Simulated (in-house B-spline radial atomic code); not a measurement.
**Md⁴¹⁺: excited configurations in jj coupling**

Wanted: excitation energies of Md⁴¹⁺ as differences of total energies (ΔSCF).

The numbers are computed with in-house B-spline radial atomic code version 1 (Dirac-Hartree-Fock, average of configuration, Fermi nucleus, basis-set limit), except any that are marked as measured or tabulated.

## Step 1: Starting point

```
element       : mendelevium (Z = 101)
charge        : +41
electrons     : 60
configuration : 1s2 2s2 2p6 3s2 3p6 3d10 4s2 4p6 4d10 4f14
Hamiltonian   : Dirac-Coulomb
nucleus       : Fermi, rms radius 5.892 fm
```

Input settings:

```ini
Z = 101
electrons = 60.0
configuration = 1s2 2s2 2p6 3s2 3p6 3d10 4s2 4p6 4d10 4f14
hamiltonian = dirac
method = hf
spin_polarised = False
nucleus = fermi
rms_radius = 5.892056891708521
mass_number = 258
atomic_mass = 258.098433634
speed_of_light = 137.035999084
```

This reference run was done before. Its total energy is -34902.740920 hartree, and its levels are (the highest eight at most):

```tsv
orbital	occupation	energy (eV)	<r> (bohr)
3d5/2	6	-6118.28	0.1251
4s1/2	2	-3443.34	0.2717
4p1/2	2	-3241.59	0.2682
4p3/2	4	-2822.80	0.3032
4d3/2	4	-2506.97	0.2950
4d5/2	6	-2431.19	0.3050
4f5/2	6	-2019.71	0.2835
4f7/2	8	-1998.27	0.2881
```

## Step 2: Configuration 1s2 2s2 2p6 3s2 3p6 3d10 4s2 4p6 4d10 4f-6 4f+7 5s1

In configurations, a minus sign after the shell means j = l − 1/2 and a plus sign j = l + 1/2; the count of electrons follows.

Changes to the settings of step 1:

```diff
@@ -2,3 +2,3 @@
 electrons = 60.0
-configuration = 1s2 2s2 2p6 3s2 3p6 3d10 4s2 4p6 4d10 4f14
+configuration = 1s2 2s2 2p6 3s2 3p6 3d10 4s2 4p6 4d10 4f-6 4f+7 5s1
 hamiltonian = dirac
```

From the run's result record (rounded, not every field):

```text
{
  "status": "converged",
  "iterations": 9,
  "energy [hartree]": {"total": -34892.7996548, "kinetic": 45406.4798813, "nuclear": -89065.2437852, "coulomb": 9259.33767303, "exact_exchange": -493.373424027},
  "breit [hartree]": {"gaunt": 58.58681, "retardation": -6.0539, "frequency_dependence": -1.567884},
  "qed [hartree]": {"self_energy": 51.46134, "uehling": -15.00214, "wichmann_kroll": 0.8791713},
  "recoil [hartree]": 0.04045175,
  "total_with_corrections [hartree]": -34804.4558118,
  "orbitals [hartree, bohr; first row names the columns]": [
    ["name", "occ", "eps", "<r>"],
    ["1s1/2", 2.0, -5446.4086, 0.011811],
    ["2s1/2", 2.0, -1107.4089, 0.04862],
    ["2p1/2", 2.0, -1072.6622, 0.038814],
    ["2p3/2", 4.0, -845.91773, 0.050302],
    ["3s1/2", 2.0, -330.68686, 0.12697],
    ["3p1/2", 2.0, -314.80614, 0.11863],
    ["3p3/2", 4.0, -260.52191, 0.13889],
    ["3d3/2", 4.0, -236.24225, 0.11923],
    ["3d5/2", 6.0, -225.87093, 0.12501],
    ["4s1/2", 2.0, -127.39115, 0.27108],
    ["4p1/2", 2.0, -119.96604, 0.26756],
    ["4p3/2", 4.0, -104.42875, 0.30247],
    ["4d3/2", 4.0, -92.887214, 0.29391],
    ["4d5/2", 6.0, -89.973096, 0.30395],
    ["4f5/2", 6.0, -75.048796, 0.28177],
    ["4f7/2", 7.0, -74.209764, 0.2864],
    ["5s1/2", 1.0, -63.358756, 0.50598]
  ],
  "sum_r [bohr^k]": {"-1": 882.1565, "1": 12.16128, "2": 3.623883},
  "energy_minus_base [hartree]": 9.94126469,
  "energy_minus_base_with_corrections [hartree]": 10.0494582
}
```

Wall time 1.1 s (1 thread, shared host).

energy_minus_base is the energy less that of the reference run.

## Step 3: Configuration 1s2 2s2 2p6 3s2 3p6 3d10 4s2 4p6 4d-4 4d+5 4f14 6p-1

Changes to the settings of step 2:

```diff
@@ -2,3 +2,3 @@
 electrons = 60.0
-configuration = 1s2 2s2 2p6 3s2 3p6 3d10 4s2 4p6 4d10 4f-6 4f+7 5s1
+configuration = 1s2 2s2 2p6 3s2 3p6 3d10 4s2 4p6 4d-4 4d+5 4f14 6p-1
 hamiltonian = dirac
```

Main fields:

```text
{
  "status": "converged",
  "iterations": 9,
  "energy [hartree]": {"total": -34850.8777897, "kinetic": 45351.6157745, "nuclear": -88930.6058708, "coulomb": 9219.96220701, "exact_exchange": -491.849900453},
  "breit [hartree]": {"gaunt": 58.49473, "retardation": -6.038253, "frequency_dependence": -1.566499},
  "qed [hartree]": {"self_energy": 51.38763, "uehling": -14.98153, "wichmann_kroll": 0.878099},
  "recoil [hartree]": 0.04037349,
  "total_with_corrections [hartree]": -34762.6632446,
  "orbitals [hartree, bohr; first row names the columns]": [
    ["name", "occ", "eps", "<r>"],
    ["1s1/2", 2.0, -5447.5393, 0.011811],
    ["2s1/2", 2.0, -1108.3686, 0.048616],
    ["2p1/2", 2.0, -1073.7291, 0.038809],
    ["2p3/2", 4.0, -846.86441, 0.050292],
    ["3s1/2", 2.0, -331.28996, 0.12695],
    ["3p1/2", 2.0, -315.46806, 0.11858],
    ["3p3/2", 4.0, -261.14723, 0.13885],
    ["3d3/2", 4.0, -236.90679, 0.11916],
    ["3d5/2", 6.0, -226.53013, 0.12512],
    ["4s1/2", 2.0, -127.84002, 0.2711],
    ["4p1/2", 2.0, -120.51608, 0.26745],
    ["4p3/2", 4.0, -104.86263, 0.30229],
    ["4d3/2", 4.0, -93.440879, 0.29373],
    ["4d5/2", 5.0, -90.601967, 0.30349],
    ["4f5/2", 6.0, -75.57264, 0.28167],
    ["4f7/2", 8.0, -74.673909, 0.28617],
    ["6p1/2", 1.0, -37.357782, 0.82933]
  ],
  "sum_r [bohr^k]": {"-1": 880.8229, "1": 12.46074, "2": 4.089427},
  "energy_minus_base [hartree]": 51.8631298,
  "energy_minus_base_with_corrections [hartree]": 51.8420255
}
```

Wall time 1.2 s (1 thread, shared host).

## Step 4: Run with 1s2 2s2 2p6 3s2 3p6 3d10 4s2 4p6 4d10 4f-6 4f+7 7p+1

Changes to the settings of step 3:

```diff
@@ -2,3 +2,3 @@
 electrons = 60.0
-configuration = 1s2 2s2 2p6 3s2 3p6 3d10 4s2 4p6 4d-4 4d+5 4f14 6p-1
+configuration = 1s2 2s2 2p6 3s2 3p6 3d10 4s2 4p6 4d10 4f-6 4f+7 7p+1
 hamiltonian = dirac
```

Main fields:

```text
{
  "status": "converged",
  "iterations": 9,
  "energy [hartree]": {"total": -34853.5987531, "kinetic": 45347.7648466, "nuclear": -88900.5196881, "coulomb": 9191.68003719, "exact_exchange": -492.523948735},
  "breit [hartree]": {"gaunt": 58.52773, "retardation": -6.047705, "frequency_dependence": -1.571628},
  "qed [hartree]": {"self_energy": 51.38736, "uehling": -14.9785, "wichmann_kroll": 0.8778944},
  "recoil [hartree]": 0.04040659,
  "total_with_corrections [hartree]": -34765.3631873,
  "orbitals [hartree, bohr; first row names the columns]": [
    ["name", "occ", "eps", "<r>"],
    ["1s1/2", 2.0, -5447.7888, 0.011811],
    ["2s1/2", 2.0, -1108.6618, 0.04862],
    ["2p1/2", 2.0, -1073.9556, 0.038812],
    ["2p3/2", 4.0, -847.19099, 0.050299],
    ["3s1/2", 2.0, -331.843, 0.12697],
    ["3p1/2", 2.0, -315.99505, 0.11861],
    ["3p3/2", 4.0, -261.69732, 0.13887],
    ["3d3/2", 4.0, -237.43512, 0.11921],
    ["3d5/2", 6.0, -227.05953, 0.12498],
    ["4s1/2", 2.0, -128.41141, 0.27097],
    ["4p1/2", 2.0, -121.03059, 0.26735],
    ["4p3/2", 4.0, -105.46499, 0.302],
    ["4d3/2", 4.0, -93.937168, 0.29345],
    ["4d5/2", 6.0, -91.014884, 0.30342],
    ["4f5/2", 6.0, -76.113485, 0.28116],
    ["4f7/2", 7.0, -75.271371, 0.28576],
    ["7p3/2", 1.0, -24.140818, 1.289]
  ],
  "sum_r [bohr^k]": {"-1": 880.525, "1": 12.92829, "2": 5.17978},
  "energy_minus_base [hartree]": 49.1421665,
  "energy_minus_base_with_corrections [hartree]": 49.1420828
}
```

Run time: 1.2 s. Hardware: 1 thread, shared host.

## Step 5: Run with 1s2 2s2 2p6 3s2 3p6 3d10 4s2 4p6 4d-3 4d+6 4f14 7g-1

Changes to the settings of step 4:

```diff
@@ -2,3 +2,3 @@
 electrons = 60.0
-configuration = 1s2 2s2 2p6 3s2 3p6 3d10 4s2 4p6 4d10 4f-6 4f+7 7p+1
+configuration = 1s2 2s2 2p6 3s2 3p6 3d10 4s2 4p6 4d-3 4d+6 4f14 7g-1
 hamiltonian = dirac
```

Main fields:

```text
{
  "status": "converged",
  "iterations": 9,
  "energy [hartree]": {"total": -34829.5313168, "kinetic": 45315.4332464, "nuclear": -88838.7630403, "coulomb": 9185.27832788, "exact_exchange": -491.47985078},
  "breit [hartree]": {"gaunt": 58.40016, "retardation": -6.031965, "frequency_dependence": -1.570299},
  "qed [hartree]": {"self_energy": 51.38763, "uehling": -14.97946, "wichmann_kroll": 0.8779459},
  "recoil [hartree]": 0.04038444,
  "total_with_corrections [hartree]": -34741.4069217,
  "orbitals [hartree, bohr; first row names the columns]": [
    ["name", "occ", "eps", "<r>"],
    ["1s1/2", 2.0, -5448.4038, 0.011811],
    ["2s1/2", 2.0, -1109.1057, 0.048613],
    ["2p1/2", 2.0, -1074.4138, 0.038805],
    ["2p3/2", 4.0, -847.64055, 0.05029],
    ["3s1/2", 2.0, -331.90448, 0.12693],
    ["3p1/2", 2.0, -316.05229, 0.11857],
    ["3p3/2", 4.0, -261.7651, 0.13883],
    ["3d3/2", 4.0, -237.43386, 0.11928],
    ["3d5/2", 6.0, -227.20498, 0.12495],
    ["4s1/2", 2.0, -128.35124, 0.27101],
    ["4p1/2", 2.0, -120.76688, 0.26739],
    ["4p3/2", 4.0, -105.4776, 0.30207],
    ["4d3/2", 3.0, -93.915417, 0.29342],
    ["4d5/2", 6.0, -91.122296, 0.30339],
    ["4f5/2", 6.0, -75.948508, 0.28132],
    ["4f7/2", 8.0, -75.28599, 0.28594],
    ["7g7/2", 1.0, -18.779173, 1.4277]
  ],
  "sum_r [bohr^k]": {"-1": 879.9136, "1": 13.06154, "2": 5.643927},
  "energy_minus_base [hartree]": 73.2096027,
  "energy_minus_base_with_corrections [hartree]": 73.0983484
}
```

Run time: 1.4 s. Hardware: 1 thread, shared host.

## Step 6: Configuration 1s2 2s2 2p6 3s2 3p6 3d10 4s2 4p6 4d10 4f-5 4f+8 8f+1

Changes to the settings of step 5:

```diff
@@ -2,3 +2,3 @@
 electrons = 60.0
-configuration = 1s2 2s2 2p6 3s2 3p6 3d10 4s2 4p6 4d-3 4d+6 4f14 7g-1
+configuration = 1s2 2s2 2p6 3s2 3p6 3d10 4s2 4p6 4d10 4f-5 4f+8 8f+1
 hamiltonian = dirac
```

Main fields:

```text
{
  "status": "converged",
  "iterations": 9,
  "energy [hartree]": {"total": -34844.0468638, "kinetic": 45335.8399027, "nuclear": -88861.4907405, "coulomb": 9174.00286646, "exact_exchange": -492.398892496},
  "breit [hartree]": {"gaunt": 58.49027, "retardation": -6.044561, "frequency_dependence": -1.56993},
  "qed [hartree]": {"self_energy": 51.38715, "uehling": -14.97865, "wichmann_kroll": 0.8778997},
  "recoil [hartree]": 0.0403912,
  "total_with_corrections [hartree]": -34755.8442926,
  "orbitals [hartree, bohr; first row names the columns]": [
    ["name", "occ", "eps", "<r>"],
    ["1s1/2", 2.0, -5448.1696, 0.011811],
    ["2s1/2", 2.0, -1109.0112, 0.048619],
    ["2p1/2", 2.0, -1074.3129, 0.038812],
    ["2p3/2", 4.0, -847.53867, 0.050299],
    ["3s1/2", 2.0, -332.1524, 0.12696],
    ["3p1/2", 2.0, -316.25664, 0.11859],
    ["3p3/2", 4.0, -262.03626, 0.13887],
    ["3d3/2", 4.0, -237.6441, 0.11914],
    ["3d5/2", 6.0, -227.4473, 0.12501],
    ["4s1/2", 2.0, -128.6827, 0.27094],
    ["4p1/2", 2.0, -121.21852, 0.26734],
    ["4p3/2", 4.0, -105.76605, 0.30194],
    ["4d3/2", 4.0, -94.056275, 0.29353],
    ["4d5/2", 6.0, -91.380829, 0.30324],
    ["4f5/2", 5.0, -76.330035, 0.28113],
    ["4f7/2", 8.0, -75.585354, 0.28559],
    ["8f7/2", 1.0, -15.367637, 1.9093]
  ],
  "sum_r [bohr^k]": {"-1": 880.1386, "1": 13.55044, "2": 7.433869},
  "energy_minus_base [hartree]": 58.6940557,
  "energy_minus_base_with_corrections [hartree]": 58.6609775
}
```

Run time: 1.3 s. Hardware: 1 thread, shared host.

## Step 7: Energies above the reference

| net move | configuration | energy above the reference (eV) | with Breit, QED, recoil (eV) | largest <r> (bohr) |
| --- | --- | --- | --- | --- |
| 4f7/2 → 5s | 1s2 2s2 2p6 3s2 3p6 3d10 4s2 4p6 4d10 4f-6 4f+7 5s1 | 270.52 | 273.46 | 0.506 |
| 4f7/2 → 7p3/2 | 1s2 2s2 2p6 3s2 3p6 3d10 4s2 4p6 4d10 4f-6 4f+7 7p+1 | 1337.23 | 1337.22 | 1.29 |
| 4d5/2 → 6p1/2 | 1s2 2s2 2p6 3s2 3p6 3d10 4s2 4p6 4d-4 4d+5 4f14 6p-1 | 1411.27 | 1410.69 | 0.829 |
| 4f5/2 → 8f7/2 | 1s2 2s2 2p6 3s2 3p6 3d10 4s2 4p6 4d10 4f-5 4f+8 8f+1 | 1597.15 | 1596.25 | 1.91 |
| 4d3/2 → 7g7/2 | 1s2 2s2 2p6 3s2 3p6 3d10 4s2 4p6 4d-3 4d+6 4f14 7g-1 | 1992.13 | 1989.11 | 1.43 |

**Reading.** At the bottom stands 4f7/2 → 5s (270.52 eV), at the top 4d3/2 → 7g7/2 (1992.13 eV). These are averages over configurations, without correlation, not spectroscopic levels.
